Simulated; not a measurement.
# C2H3FO: atomisation energy from a Python script

How much energy holds C2H3FO together? The task is an atomisation energy, for C2H3FO. SMILES: OC=CF.

Computed with the Python package of the program. Level of theory: B3LYP/def2-SVP.

## 1. Starting point

Bond lengths: O1–C2 1.303 Å, C2–C3 1.322 Å, C3–F4 1.287 Å, O1–H5 0.995 Å, C2–H6 1.093 Å, C3–H7 1.132 Å. Angles: O1–C2–C3 121.8°, O1–C2–H6 112.1°, C3–C2–H6 126.2°, C2–O1–H5 111.8°, C2–C3–F4 125.3°, C2–C3–H7 124.3°, F4–C3–H7 110.2°.

No structure file is read: the coordinates are typed or built in the script.

## 2. The script

The input, tae_c2h3fo.py:

```python
from collections import Counter

import dft as az

params = {
    'basis': 'def2-SVP',
    'functional': 'b3lyp',
}


def single_point(molecule, charge=0, unpaired=0):
    calc = molecule.calculation().basis(gaussian=params['basis']).functional(params['functional'])
    if charge:
        calc = calc.charge(charge)
    if unpaired:
        calc = calc.spin('collinear', total=unpaired)
    return calc.run().report['free_energy_ev']

geometry_ang = [
    ('O', [-0.9202, 1.1238, -0.1594]),
    ('C', [0.0812, 0.4961, 0.3883]),
    ('C', [0.4433, -0.7129, -0.0041]),
    ('F', [-0.0832, -1.3665, -0.9792]),
    ('H', [-1.3418, 0.5868, -0.8834]),
    ('H', [0.5582, 1.0892, 1.1725]),
    ('H', [1.3237, -1.2845, 0.4195]),
]
mol = az.Crystal.molecule()
for symbol, xyz in geometry_ang:
    mol = mol.atom(symbol, xyz)

unpaired = {'O': 2, 'C': 2, 'F': 1, 'H': 1}
counts = Counter(site.symbol for site in mol.cartesian_sites)
atom_energy = {s: single_point(az.Crystal.molecule().atom(s, (0, 0, 0)), 0, unpaired[s]) for s in counts}
whole = single_point(mol, 0, 0)
for s, e in atom_energy.items():
    print(f'{s:2s} x{counts[s]}  {e:14.5f} eV')
print(f'C2H3FO: {whole:.5f} eV')
split = sum(counts[s] * e for s, e in atom_energy.items()) - whole
print(f'atomisation energy (no zero-point term): {split:.3f} eV, {split / sum(counts.values()):.3f} eV an atom')
```

## 3. What the engine is handed

The package turns the script's settings into the engine's input (first run):

```yaml
crystal:
  periodic: [false, false, false]
  atoms:
    - { symbol: O, position_ang: [0.0, 0.0, 0.0] }
basis:
  gaussian:
    orbitals: def2-SVP
hamiltonian:
  xc: b3lyp
magnetization:
  spin_polarized: true
  initial_magnetization: 2.0
```

## 4. Launch

On the command line:

```bash
> python tae_c2h3fo.py
```

Log:

```text
O  x1     -2040.87461 eV
C  x2     -1028.97301 eV
F  x1     -2711.35544 eV
H  x3       -13.63995 eV
C2H3FO: -6880.11690 eV
atomisation energy (no zero-point term): 29.021 eV, 4.146 eV an atom
```

Run time: 2.3 s. Hardware: 1 thread of Intel Xeon Platinum 8259CL at 2.50GHz (Skylake/Cascade Lake), shared host; peak memory 0.19 GiB.

## 5. Inputs of later runs

The engine's inputs for some of the other runs:

Run 3, against run 1:

```diff
@@ -4 +4 @@
-    - { symbol: O, position_ang: [0.0, 0.0, 0.0] }
+    - { symbol: F, position_ang: [0.0, 0.0, 0.0] }
@@ -12 +12 @@
-  initial_magnetization: 2.0
+  initial_magnetization: 1.0
```

Run 4, against run 1:

```diff
@@ -4 +4 @@
-    - { symbol: O, position_ang: [0.0, 0.0, 0.0] }
+    - { symbol: H, position_ang: [0.0, 0.0, 0.0] }
@@ -12 +12 @@
-  initial_magnetization: 2.0
+  initial_magnetization: 1.0
```

Run 5, against run 1:

```diff
@@ -4 +4,7 @@
-    - { symbol: O, position_ang: [0.0, 0.0, 0.0] }
+    - { symbol: O, position_ang: [-0.9202, 1.1238, -0.1594] }
+    - { symbol: C, position_ang: [0.0812, 0.4961, 0.3883] }
+    - { symbol: C, position_ang: [0.4433, -0.7129, -0.0041] }
+    - { symbol: F, position_ang: [-0.0832, -1.3665, -0.9792] }
+    - { symbol: H, position_ang: [-1.3418, 0.5868, -0.8834] }
+    - { symbol: H, position_ang: [0.5582, 1.0892, 1.1725] }
+    - { symbol: H, position_ang: [1.3237, -1.2845, 0.4195] }
@@ -10,3 +15,0 @@
-magnetization:
-  spin_polarized: true
-  initial_magnetization: 2.0
```

## 6. The runs side by side

From the records of these 5 runs:

```
run  system  unpaired or total moment  energy (eV)  <S²>  SCF cycles  CPU time (s)
  1       O                         2   -2040.8746  2.00          11          0.14
  2       C                         2   -1028.9730  2.00          10          0.13
  3       F                         1   -2711.3554  0.75          11          0.14
  4       H                         1     -13.6399  0.75           6          0.06
  5  C2H3FO                   not set   -6880.1169  0.00          15           1.3
```

Totals carry meaning only in balanced differences at one level of theory.

## 7. Summary of results

| quantity | value |
| --- | --- |
| atomisation energy, no zero point | 29.021 eV |
| runs compared | 5 |

What this shows: Zero-point motion and spin-orbit terms of the atoms are left out, and both would lower it. 29.021 eV from the electronic energies, without the zero-point term. Notes:
- The geometry is a force-field or estimated start, not a minimum of this method, and the basis set is short of its limit. All parts are taken at fixed geometry, without zero-point energy.
- b3lyp holds the VWN-RPA fit, as in Gaussian; the form of ORCA and Turbomole is b3lyp5.
